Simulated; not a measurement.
# Sn4Se3S: a closer look at a trial structure, part 2 of 3

The task, for Sn4Se3S: compute bands, density of states and charges, tighten the relaxation, test it by its phonons and get its elastic tensor.

DFT PBE, scalar-relativistic, plane waves, PAW. The steps go on from the part before.

## (3) A stricter relaxation, on the response runs' mesh and smearing

input.yaml

```yaml
crystal:
  lattice:
    - [4.2512993354, 0.0, 0.0]
    - [0.0, 4.2512993354, 0.0]
    - [0.0, 0.0, 12.0214829118]
  atoms:
    - { symbol: Sn, position: [0.0, 0.0, 0.7556513021] }
    - { symbol: Sn, position: [0.5, 0.5, 0.0] }
    - { symbol: Sn, position: [0.0, 0.0, 0.2443486979] }
    - { symbol: Sn, position: [0.5, 0.5, 0.5] }
    - { symbol: Se, position: [0.5, 0.5, 0.2487763711] }
    - { symbol: Se, position: [0.0, 0.0, 0.5] }
    - { symbol: Se, position: [0.5, 0.5, 0.7512236289] }
    - { symbol: S, position: [0.0, 0.0, 0.0] }
basis:
  ecutwfc: 420
kpoints:
  mp_grid: { grid: [8, 8, 4] }
hamiltonian:
  xc: pbe
scf:
  occupations: { method: gaussian, width: 0.02 }
output:
  forces: true
  stress: true
  eigenvalues: true
relax:
  adjacent_minimum: "off"
  f_tol: 0.001
  max_steps: 60
  cell: { stress_tol: 0.01 }
```

Run with:

```
$ dft run input.yaml --threads 1 --pin off --max-ram 2560MiB --backend cpu --events-out ev --progress --plain --runs-dir out
```

Standard output:

```text
Warning: RAYON_NUM_THREADS=1 ignored (pool sized by the plan → 1); use --threads N
[... 10 set-up lines as earlier in the session ...]
Crystal: 8 atoms, lattice volume = 217.271 Å³
Basis set: ecut = 420 eV, 4225 PW (Γ), exchange–correlation on 60×60×162 points (8 copies of the dense FFT grid, shifted against one another)
Bands: 66, of which v1, the nominal top of the filled ones, is band 55 counted from 1 (54 counted from 0)
[... 2 set-up lines as earlier in the session ...]
k-points: 45 of 256
[... 10 set-up lines as earlier in the session ...]
SCF iter   1: F=—  HF=-41409.520685 eV  |F-HF|=—  |Δ(HF+E_count)|=         —  Δρ=6.81e-4  dr2=4.38e-3  ethr=1.77e-3  ⟨swp⟩=6.3  Hψ=11090  notcnv=0  defer=2
preconditioner: auto → Resta (q_TF=auto, 2.436 Å⁻¹)  ε∞=2.9  [insulator: Δε(μ)=0.165 eV  Ē_g=16.424 eV  σ=0.020 eV  W_gap=1.00  n_scr=56 (ndim 8)  ℏωp=22.5 eV  f_vac=0.011  D(μ)=0.00/eV (n_scr^D=0)  ε∞_Penn≈2.9]
SCF iter   2: F=—  HF=-41409.517759 eV  |F-HF|=—  |Δ(HF+E_count)|=   2.93e-3  Δρ=5.40e-4  dr2=9.65e-4  ethr=3.98e-6  ⟨swp⟩=2.4  Hψ=6205  notcnv=0  defer=190
SCF iter   3: F=—  HF=-41409.517689 eV  |F-HF|=—  |Δ(HF+E_count)|=   6.97e-5  Δρ=2.90e-4  dr2=1.97e-4  ethr=8.78e-7  ⟨swp⟩=2.2  Hψ=3582  notcnv=0  defer=190
SCF iter   4: F=—  HF=-41409.517779 eV  |F-HF|=—  |Δ(HF+E_count)|=   8.98e-5  Δρ=1.18e-4  dr2=4.45e-5  ethr=1.79e-7  ⟨swp⟩=2.0  Hψ=5222  notcnv=0  defer=190
SCF iter   5: F=—  HF=-41409.517853 eV  |F-HF|=—  |Δ(HF+E_count)|=   7.47e-5  Δρ=5.71e-5  dr2=7.03e-6  ethr=4.05e-8  ⟨swp⟩=2.0  Hψ=4485  notcnv=0  defer=190
SCF iter   6: F=—  HF=-41409.517854 eV  |F-HF|=—  |Δ(HF+E_count)|=   3.12e-7  Δρ=3.09e-5  dr2=2.40e-6  ethr=6.39e-9  ⟨swp⟩=2.0  Hψ=4789  notcnv=0  defer=190
SCF iter   7: F=—  HF=-41409.517853 eV  |F-HF|=—  |Δ(HF+E_count)|=   9.93e-7  Δρ=1.20e-5  dr2=2.89e-7  ethr=2.18e-9  ⟨swp⟩=2.0  Hψ=5237  notcnv=0  defer=190
SCF iter   8: F=-41409.517853 eV  HF=-41409.517853 eV  |F-HF|=1.43e-8  |Δ(HF+E_count)|=   3.88e-8  Δρ=3.10e-6  dr2=2.39e-8  ethr=9.09e-11  ⟨swp⟩=9.9  Hψ=14167  notcnv=0
SCF 1 converged in 8 iterations: F = -41409.517853 eV  dr2 = 2.39e-8
relax step   1: F+E_penalty+E_count = -41409.51785258 eV  Δ(F+E_penalty+E_count) = +0.000e0 eV  max|allowed force component| = 6.659e-3 eV/Å  Δτ_max = 0.0000 Å  P = -0.011 GPa  Ω = 217.271 Å³  (8 SCF iters, dr2 threshold 1.00e-7 eV, accepted)
Crystal: 8 atoms, lattice volume = 217.201 Å³
Initial density: handed on by an earlier stage of this run
Initial wavefunctions: those handed on with the density
iter 1 solved again at ethr=1.45e-8 eV; its pass at ethr=3.10e-3 eV (dr2=1.60e-5 eV) is discarded
SCF iter   1: F=—  HF=-41409.517806 eV  |F-HF|=—  |Δ(HF+E_count)|=         —  Δρ=9.03e-5  dr2=1.56e-5  ethr=1.45e-8  ⟨swp⟩=2.8  Hψ=12228  notcnv=0
preconditioner: auto → Resta (q_TF=auto, 2.436 Å⁻¹)  ε∞=2.9  [insulator: Δε(μ)=0.150 eV  Ē_g=16.427 eV  σ=0.020 eV  W_gap=1.00  n_scr=56 (ndim 8)  ℏωp=22.5 eV  f_vac=0.012  D(μ)=0.00/eV (n_scr^D=0)  ε∞_Penn≈2.9]
SCF iter   2: F=—  HF=-41409.517860 eV  |F-HF|=—  |Δ(HF+E_count)|=   5.38e-5  Δρ=4.15e-5  dr2=3.43e-6  ethr=1.42e-8  ⟨swp⟩=2.0  Hψ=5310  notcnv=0
SCF iter   3: F=—  HF=-41409.517886 eV  |F-HF|=—  |Δ(HF+E_count)|=   2.61e-5  Δρ=1.56e-5  dr2=8.15e-7  ethr=3.12e-9  ⟨swp⟩=2.2  Hψ=3685  notcnv=0
SCF iter   4: F=—  HF=-41409.517886 eV  |F-HF|=—  |Δ(HF+E_count)|=   6.67e-9  Δρ=4.48e-6  dr2=6.29e-8  ethr=7.41e-10  ⟨swp⟩=2.0  Hψ=5353  notcnv=0
SCF iter   5: F=—  HF=-41409.517886 eV  |F-HF|=—  |Δ(HF+E_count)|=   1.94e-8  Δρ=1.37e-6  dr2=6.21e-9  ethr=5.71e-11  ⟨swp⟩=2.0  Hψ=5004  notcnv=0
SCF iter   6: F=-41409.517886 eV  HF=-41409.517886 eV  |F-HF|=4.00e-10  |Δ(HF+E_count)|=   1.48e-9  Δρ=4.25e-7  dr2=3.68e-10  ethr=3.95e-12  ⟨swp⟩=5.4  Hψ=11283  notcnv=0
SCF 2 converged in 6 iterations: F = -41409.517886 eV  dr2 = 3.68e-10
relax step   2: F+E_penalty+E_count = -41409.51788596 eV  Δ(F+E_penalty+E_count) = -3.338e-5 eV  max|allowed force component| = 2.650e-3 eV/Å  Δτ_max = 0.0023 Å  P = +0.007 GPa  Ω = 217.201 Å³  energy of the carried Pulay correction = +9.604e-6 eV  (6 SCF iters, dr2 threshold 4.35e-9 eV, accepted)
Crystal: 8 atoms, lattice volume = 217.230 Å³
iter 1 solved again at ethr=9.48e-10 eV; its pass at ethr=3.10e-3 eV (dr2=1.04e-6 eV) is discarded
SCF iter   1: F=—  HF=-41409.517827 eV  |F-HF|=—  |Δ(HF+E_count)|=         —  Δρ=2.21e-5  dr2=9.40e-7  ethr=9.48e-10  ⟨swp⟩=2.6  Hψ=11764  notcnv=0
preconditioner: auto → Resta (q_TF=auto, 2.436 Å⁻¹)  ε∞=2.9  [insulator: Δε(μ)=0.150 eV  Ē_g=16.426 eV  σ=0.020 eV  W_gap=1.00  n_scr=56 (ndim 8)  ℏωp=22.5 eV  f_vac=0.012  D(μ)=0.00/eV (n_scr^D=0)  ε∞_Penn≈2.9]
SCF iter   2: F=—  HF=-41409.517884 eV  |F-HF|=—  |Δ(HF+E_count)|=   5.76e-5  Δρ=8.85e-6  dr2=1.70e-7  ethr=8.55e-10  ⟨swp⟩=2.0  Hψ=5352  notcnv=0
SCF iter   3: F=—  HF=-41409.517884 eV  |F-HF|=—  |Δ(HF+E_count)|=   3.60e-8  Δρ=2.72e-6  dr2=4.69e-8  ethr=1.54e-10  ⟨swp⟩=2.0  Hψ=5353  notcnv=0
SCF iter   4: F=—  HF=-41409.517884 eV  |F-HF|=—  |Δ(HF+E_count)|=   2.83e-9  Δρ=9.37e-7  dr2=2.52e-9  ethr=4.26e-11  ⟨swp⟩=2.0  Hψ=3503  notcnv=0
SCF iter   5: F=-41409.517884 eV  HF=-41409.517884 eV  |F-HF|=3.06e-10  |Δ(HF+E_count)|=   1.80e-9  Δρ=3.44e-7  dr2=3.64e-10  ethr=1.00e-12  ⟨swp⟩=5.1  Hψ=11337  notcnv=0
SCF 3 converged in 5 iterations: F = -41409.517884 eV  dr2 = 3.64e-10
relax step   3: F+E_penalty+E_count = -41409.51788429 eV  Δ(F+E_penalty+E_count) = +1.674e-6 eV  max|allowed force component| = 9.407e-5 eV/Å  Δτ_max = 0.0006 Å  P = -0.000 GPa  Ω = 217.230 Å³  energy of the carried Pulay correction = +5.578e-6 eV  (5 SCF iters, dr2 threshold 4.39e-10 eV, accepted)
Initial wavefunctions: pseudopotential atomic-orbital guess (no wavefunctions were taken with the density)
iter 1 solved again at ethr=1.84e-7 eV; its pass at ethr=3.10e-3 eV (dr2=2.03e-4 eV) is discarded
SCF iter   1: F=—  HF=-41409.517794 eV  |F-HF|=—  |Δ(HF+E_count)|=         —  Δρ=1.10e-6  dr2=2.48e-9  ethr=1.84e-7  ⟨swp⟩=3.1  Hψ=18835  notcnv=0
eigensolver tolerance schedule: the retry pair's looser diagonalisation over-reported the residual by 81829.84 of it (diagonalisation noise at an unbounded share of the residual, at the tolerance the schedule requests for it); recorded, not acted on — ethr = c·dr2/N_el stays at c = 1.0e-1
SCF iter   2: F=—  HF=-41409.517877 eV  |F-HF|=—  |Δ(HF+E_count)|=   8.32e-5  Δρ=7.50e-7  dr2=1.13e-9  ethr=2.25e-12  ⟨swp⟩=3.9  Hψ=8178  notcnv=0
SCF iter   3: F=—  HF=-41409.517877 eV  |F-HF|=—  |Δ(HF+E_count)|=  2.76e-10  Δρ=4.61e-7  dr2=3.37e-10  ethr=1.03e-12  ⟨swp⟩=2.0  Hψ=3468  notcnv=0
SCF iter   4: F=—  HF=-41409.517877 eV  |F-HF|=—  |Δ(HF+E_count)|=  8.00e-11  Δρ=9.46e-8  dr2=8.20e-11  ethr=1.00e-12  ⟨swp⟩=2.4  Hψ=4732  notcnv=0
SCF iter   5: F=—  HF=-41409.517877 eV  |F-HF|=—  |Δ(HF+E_count)|=  2.91e-11  Δρ=1.04e-7  dr2=3.23e-11  ethr=1.00e-12  ⟨swp⟩=1.1  Hψ=2974  notcnv=0
SCF iter   6: F=—  HF=-41409.517877 eV  |F-HF|=—  |Δ(HF+E_count)|=  7.28e-12  Δρ=6.36e-8  dr2=8.86e-12  ethr=1.00e-12  ⟨swp⟩=1.0  Hψ=2970  notcnv=0
SCF iter   7: F=-41409.517877 eV  HF=-41409.517877 eV  |F-HF|=0.00e0  |Δ(HF+E_count)|=  1.46e-11  Δρ=4.28e-8  dr2=2.90e-12  ethr=1.00e-12  ⟨swp⟩=5.1  Hψ=11383  notcnv=0
SCF 4 converged in 7 iterations: F = -41409.517877 eV  dr2 = 2.90e-12
relax step   4: F+E_penalty+E_count = -41409.51787743 eV  Δ(F+E_penalty+E_count) = +6.860e-6 eV  max|allowed force component| = 8.954e-5 eV/Å  Δτ_max = 0.0000 Å  P = -0.000 GPa  Ω = 217.230 Å³  stress off target by 5.99e-4 GPa  SCF on the basis re-selected at this cell (its energy is not comparable with the rows above)  (7 SCF iters)
basis re-selected at this cell: Δ(F+E_penalty+E_count) = +6.860e-6 eV, ΔP = +0.000 GPa vs the last step (what re-selecting the basis moved, of the pressure what is left beyond the Pulay correction that the steps carried, after the strain that the cell walked since its last selection, with what the two solves' SCF thresholds leave and, on support functions, any second-order correction that the steps lacked; it is no measure of the basis error at this ecutwfc). This SCF's stress stands 5.99e-4 GPa from its target on what of the cell is left free (relax.cell.stress_tol is 1.00e-2 GPa) and its largest allowed force component is 8.95e-5 eV/Å (relax.f_tol is 1.00e-3 eV/Å): within both
SCF converged after 7 iterations
Free energy (F): -41409.517877 eV
Harris-Foulkes:  -41409.517877 eV  (|F-HF|=0.00e0)
Internal energy: -41409.517877 eV  (E = F + TS)
E sigma→0 (E₀):  -41409.517877 eV
Fermi energy:    8.850775 eV
--- Per-component energies (eV) ---
  E_band       = -1563.212744
  E_kinetic    = 1198.439852
  E_local      = -11732.669380  (includes V_loc(G=0)·N_el)
  E_nonlocal   = -1890.346317
  E_hartree    = 6186.287502
  E_xc         = -1942.509809
  E_vxc        = -767.427677  (∫ρ·V_xc dr)
  E_paw        = -22863.708365  (= ΣΔE_a)
  E_vpaw       = -743.782455  (= ΣTr[D̂ρ^β])
  E_aug_tail   = -0.001874  (compensation charges beyond the density's cutoff)
  E_ewald      = -10365.009487
  E_smearing   = -0.000000  (= −TS)
  E_closure    = 0.000000  (closes the sum)
  Σ components = -41409.517877   (vs F -41409.517877, Δ=0.00e0)
--- Forces (eV/Å), atoms counted from 1 ---
  atom   1  Sn    -0.00000000     0.00000000    -0.00008543
  atom   2  Sn    -0.00000000     0.00000000     0.00000000
  atom   3  Sn     0.00000000    -0.00000000     0.00008543
  atom   4  Sn     0.00000000     0.00000000     0.00000000
  atom   5  Se    -0.00000000     0.00000000    -0.00008954
  atom   6  Se    -0.00000000     0.00000000     0.00000000
  atom   7  Se     0.00000000    -0.00000000     0.00008954
  atom   8  S     -0.00000000     0.00000000     0.00000000
  max |Σ_I F_I| component: 5.42e-20 eV/Å
--- Stress (GPa, compression-positive) ---
       -0.000599       0.000000      -0.000000
        0.000000      -0.000599      -0.000000
       -0.000000      -0.000000       0.000267
  P = ⅓ Tr σ = -0.0003 GPa (-0.003 kbar)
--- Band table (eV; the first three rows and the last of 45) ---
  k-point 0: bands = ["-39.0051", "-39.0051", "-39.0049", "-39.0049", "-39.0035", "-39.0035", "-39.0031", "-39.0031", "-39.0031", "-39.0031", "-38.9005", "-38.8989", "-38.8929", "-38.8929", "-38.8923", "-13.0601", "-13.0513", "-13.0425", "-13.0388", "-13.0388", "-12.9645", "-12.9622", "-12.9593", "-12.9593", "-12.9496", "-12.9496", "-12.9476", "-12.9476", "-12.9474", "-12.9474", "-12.9062", "-12.8899", "-12.8855", "-12.8855", "-12.8800", "-5.0970", "-4.6812", "-4.4203", "-3.8326", "2.1987", "2.2866", "2.7003", "3.2761", "3.5877", "5.0540", "5.0540", "5.6723", "5.6723", "5.7085", "5.7085", "6.4195", "6.4557", "6.4557", "6.9672", "7.0301", "10.6667", "10.8086", "11.7728", "12.6270", "12.7398", "12.8479", "12.8479", "13.0122", "13.1072", "13.1072", "13.1571"]
  k-point 1: bands = ["-39.0051", "-39.0051", "-39.0049", "-39.0049", "-39.0035", "-39.0035", "-39.0031", "-39.0031", "-39.0031", "-39.0031", "-38.9005", "-38.8989", "-38.8929", "-38.8929", "-38.8923", "-13.0601", "-13.0513", "-13.0425", "-13.0388", "-13.0388", "-12.9645", "-12.9623", "-12.9593", "-12.9592", "-12.9496", "-12.9495", "-12.9479", "-12.9479", "-12.9472", "-12.9472", "-12.9062", "-12.8899", "-12.8855", "-12.8855", "-12.8800", "-5.0631", "-4.7971", "-4.2921", "-3.8791", "2.0968", "2.3704", "2.5870", "3.3879", "3.7978", "5.0963", "5.0963", "5.4394", "5.4394", "5.8285", "5.9617", "5.9617", "6.3924", "6.3924", "6.7283", "7.7574", "10.2170", "11.8302", "11.8506", "12.2855", "12.2989", "12.7966", "12.7966", "12.9753", "12.9753", "13.1804", "13.3514"]
  k-point 2: bands = ["-39.0051", "-39.0051", "-39.0049", "-39.0049", "-39.0035", "-39.0035", "-39.0031", "-39.0031", "-39.0031", "-39.0031", "-38.9005", "-38.8989", "-38.8929", "-38.8929", "-38.8923", "-13.0601", "-13.0512", "-13.0425", "-13.0388", "-13.0388", "-12.9644", "-12.9624", "-12.9593", "-12.9592", "-12.9497", "-12.9495", "-12.9480", "-12.9480", "-12.9470", "-12.9470", "-12.9062", "-12.8899", "-12.8855", "-12.8855", "-12.8800", "-4.9913", "-4.9197", "-4.1684", "-3.9525", "2.1359", "2.1484", "2.9501", "2.9988", "4.7167", "4.7317", "5.1865", "5.1865", "5.2769", "5.2769", "6.1786", "6.1786", "6.2472", "6.2472", "7.2433", "7.5552", "10.9196", "11.1089", "12.0004", "12.0035", "12.7568", "12.7568", "12.9095", "12.9095", "12.9195", "13.1583", "13.5287"]
  k-point 44: bands = ["-39.0052", "-39.0052", "-39.0048", "-39.0048", "-39.0033", "-39.0033", "-39.0032", "-39.0032", "-39.0032", "-39.0032", "-38.9006", "-38.8987", "-38.8929", "-38.8929", "-38.8923", "-13.0617", "-13.0424", "-13.0424", "-13.0414", "-13.0401", "-12.9745", "-12.9710", "-12.9519", "-12.9518", "-12.9518", "-12.9498", "-12.9498", "-12.9496", "-12.9383", "-12.9383", "-12.9016", "-12.8934", "-12.8883", "-12.8883", "-12.8690", "-3.9948", "-3.9923", "-3.8385", "-3.6339", "2.1055", "2.1404", "2.1764", "2.2256", "3.4634", "3.4634", "3.4679", "3.4679", "4.6738", "4.6738", "4.7551", "4.7551", "6.0959", "6.1901", "6.3004", "6.3649", "12.0640", "12.0787", "12.1965", "12.2326", "12.2326", "12.2995", "12.3383", "12.3383", "13.6542", "13.6542", "14.3656"]
--- Relaxed structure (3 steps of the walk, 3 accepted, 1 SCFs on fresh bases) ---
  F+E_penalty+E_count = -41409.51787743 eV   max|allowed force component| = 8.954e-5 eV/Å   (the final SCF, on the basis selected at the relaxed cell)
  cell:  # Å, volume = 217.2301 Å³
    - [4.251610412376541, 6.128782555913419e-34, -2.481305715345502e-33]
    - [6.128782555913419e-34, 4.251610412376541, 1.0725369472848482e-33]
    - [-7.028472125812226e-33, 3.0328338625080157e-33, 12.017473623066875]
  atoms:
    - { symbol: Sn, position: [-6.611482782512898e-35, 5.184419477516097e-40, 0.7557654097772964] }
    - { symbol: Sn, position: [0.49999999999999994, 0.49999999999999994, -1.1273590168119748e-21] }
    - { symbol: Sn, position: [-5.125006030005867e-35, 5.184419477302276e-40, 0.24423459022270327] }
    - { symbol: Sn, position: [0.49999999999999994, 0.49999999999999994, 0.49999999999999994] }
    - { symbol: Se, position: [0.49999999999999994, 0.49999999999999994, 0.2486293844040422] }
    - { symbol: Se, position: [-8.498542346626008e-35, -6.031207991822116e-38, 0.49999999999999994] }
    - { symbol: Se, position: [0.49999999999999994, 0.49999999999999994, 0.7513706155959579] }
    - { symbol: S, position: [1.1312576113265163e-34, 5.184419477214752e-40, -1.1273590168119748e-21] }
```

Wall time 4.5 min (1 thread of Arm Neoverse N1, shared host); peak memory 0.74 GiB.

The steps of the relaxation:

```
step  energy from step 1 (eV/cell)  largest force component (eV/Å)  pressure (GPa)  volume (Å³)
   1                        0.0000                          0.0067           -0.01       217.27
   2                        0.0000                          0.0027            0.01       217.20
   3                        0.0000                          0.0001            0.00       217.23
   4                        0.0000                          0.0001            0.00       217.23
```

Step 1 is the start. Step 4 repeats the geometry before it on a plane-wave basis chosen anew for that cell, so its energy need not be comparable with the rows above.

|  | before | after | change |
| --- | --- | --- | --- |
| a (Å) | 4.251 | 4.252 | 0.0 % |
| b (Å) | 4.251 | 4.252 | 0.0 % |
| c (Å) | 12.021 | 12.017 | 0.0 % |
| volume (Å³/atom) | 27.16 | 27.15 | 0.0 % |
| shortest distance (Å) | 2.937 | 2.935 | -0.1 % |
| space group (0.01 Å) | P4/mmm | P4/mmm | same |

The run keeps the 16 symmetry operations of the start, so it could not have lowered the symmetry.

## (4) Phonons at the zone centre

input.yaml

```yaml
crystal:
  lattice:
    - [4.2516104124, 0.0, 0.0]
    - [0.0, 4.2516104124, 0.0]
    - [0.0, 0.0, 12.0174736231]
  atoms:
    - { symbol: Sn, position: [0.0, 0.0, 0.7557654098] }
    - { symbol: Sn, position: [0.5, 0.5, 0.0] }
    - { symbol: Sn, position: [0.0, 0.0, 0.2442345902] }
    - { symbol: Sn, position: [0.5, 0.5, 0.5] }
    - { symbol: Se, position: [0.5, 0.5, 0.2486293844] }
    - { symbol: Se, position: [0.0, 0.0, 0.5] }
    - { symbol: Se, position: [0.5, 0.5, 0.7513706156] }
    - { symbol: S, position: [0.0, 0.0, 0.0] }
basis:
  ecutwfc: 420
kpoints:
  mp_grid: { grid: [8, 8, 4] }
hamiltonian:
  xc: pbe
scf:
  occupations: { method: gaussian, width: 0.02 }
output:
  eigenvalues: true
phonons:
  method: dfpt
  eigenvectors: true
```

Run with:

```
$ dft run input.yaml --threads 1 --pin off --max-ram 2560MiB --backend cpu --events-out ev --progress --plain --runs-dir out
```

Standard output:

```text
Warning: RAYON_NUM_THREADS=1 ignored (pool sized by the plan → 1); use --threads N
zone centre: on kpoints.mp_grid the ground state, and the responses unless they are solved on pairs of k-points, stand on 75 of the mesh's 256 k-points, reduced under 4 symmetry operations, with k and −k counted as one. Each operation leaves every solved displacement unchanged or reverses it
[... 10 set-up lines as earlier in the session ...]
Crystal: 8 atoms, lattice volume = 217.230 Å³
Basis set: ecut = 420 eV, 4225 PW (Γ), exchange–correlation on 60×60×162 points (8 copies of the dense FFT grid, shifted against one another)
Bands: 66, of which v1, the nominal top of the filled ones, is band 55 counted from 1 (54 counted from 0)
[... 1 set-up line as earlier in the session ...]
k-points: 75 of 256 (irreducible under 4 space group operations, time reversal used)
[... 10 set-up lines as earlier in the session ...]
SCF iter   1: F=—  HF=-41409.520754 eV  |F-HF|=—  |Δ(HF+E_count)|=         —  Δρ=6.84e-4  dr2=4.35e-3  ethr=1.77e-3  ⟨swp⟩=6.3  Hψ=18495  notcnv=0  defer=1
preconditioner: auto → Resta (q_TF=auto, 2.436 Å⁻¹)  ε∞=2.9  [insulator: Δε(μ)=0.165 eV  Ē_g=16.425 eV  σ=0.020 eV  W_gap=1.00  n_scr=56 (ndim 8)  ℏωp=22.5 eV  f_vac=0.011  D(μ)=0.00/eV (n_scr^D=0)  ε∞_Penn≈2.9]
SCF iter   2: F=—  HF=-41409.517848 eV  |F-HF|=—  |Δ(HF+E_count)|=   2.91e-3  Δρ=5.43e-4  dr2=9.66e-4  ethr=3.96e-6  ⟨swp⟩=2.4  Hψ=10354  notcnv=0  defer=310
SCF iter   3: F=—  HF=-41409.517777 eV  |F-HF|=—  |Δ(HF+E_count)|=   7.12e-5  Δρ=2.92e-4  dr2=1.97e-4  ethr=8.78e-7  ⟨swp⟩=2.3  Hψ=6030  notcnv=0  defer=310
SCF iter   4: F=—  HF=-41409.517868 eV  |F-HF|=—  |Δ(HF+E_count)|=   9.12e-5  Δρ=1.21e-4  dr2=4.66e-5  ethr=1.79e-7  ⟨swp⟩=2.0  Hψ=8698  notcnv=0  defer=310
SCF iter   5: F=—  HF=-41409.517851 eV  |F-HF|=—  |Δ(HF+E_count)|=   1.75e-5  Δρ=5.78e-5  dr2=7.17e-6  ethr=4.24e-8  ⟨swp⟩=2.0  Hψ=7560  notcnv=0  defer=310
SCF iter   6: F=—  HF=-41409.517878 eV  |F-HF|=—  |Δ(HF+E_count)|=   2.77e-5  Δρ=3.10e-5  dr2=2.42e-6  ethr=6.51e-9  ⟨swp⟩=2.0  Hψ=7990  notcnv=0  defer=310
SCF iter   7: F=—  HF=-41409.517877 eV  |F-HF|=—  |Δ(HF+E_count)|=   9.98e-7  Δρ=1.21e-5  dr2=2.94e-7  ethr=2.20e-9  ⟨swp⟩=2.0  Hψ=8737  notcnv=0  defer=310
SCF iter   8: F=—  HF=-41409.517877 eV  |F-HF|=—  |Δ(HF+E_count)|=   4.12e-8  Δρ=3.12e-6  dr2=2.37e-8  ethr=2.67e-10  ⟨swp⟩=2.0  Hψ=7990  notcnv=0  defer=310
SCF iter   9: F=—  HF=-41409.517877 eV  |F-HF|=—  |Δ(HF+E_count)|=  2.91e-10  Δρ=1.08e-6  dr2=2.97e-9  ethr=2.16e-11  ⟨swp⟩=2.0  Hψ=7615  notcnv=0  defer=310
SCF iter  10: F=—  HF=-41409.517877 eV  |F-HF|=—  |Δ(HF+E_count)|=  1.46e-10  Δρ=1.53e-7  dr2=6.58e-11  ethr=2.70e-12  ⟨swp⟩=2.0  Hψ=7990  notcnv=0  defer=310
SCF iter  11: F=-41409.517877 eV  HF=-41409.517877 eV  |F-HF|=1.46e-11  |Δ(HF+E_count)|=  5.82e-11  Δρ=5.56e-8  dr2=8.54e-12  ethr=1.00e-12  ⟨swp⟩=10.8  Hψ=27934  notcnv=0
SCF 1 converged in 11 iterations: F = -41409.517877 eV  dr2 = 8.54e-12
DFPT response loops at Γ: preconditioner auto → Resta (q_TF=auto, 2.436 Å⁻¹)  ε∞=20.0 (no band partly filled); β = 1.00, the filter's whole step (`scf.mixing.beta` (0.50) is not read by the response loops at its default; to damp them type it under 1.00, their step now; it binds the ground state too); Broyden in place of MSR1
the response loops of the zone centre start from zero, take more passes and end by a threshold: the memory limit or budget leaves too little room for the subspace of the ground state's own states beside the solves, or none could be made (phonons.method)
```

Wall time 44 min (1 thread of Arm Neoverse N1, shared host).

Time ran out before the run ended; nothing from it is used below.

(Continued in part 3 of 3.)
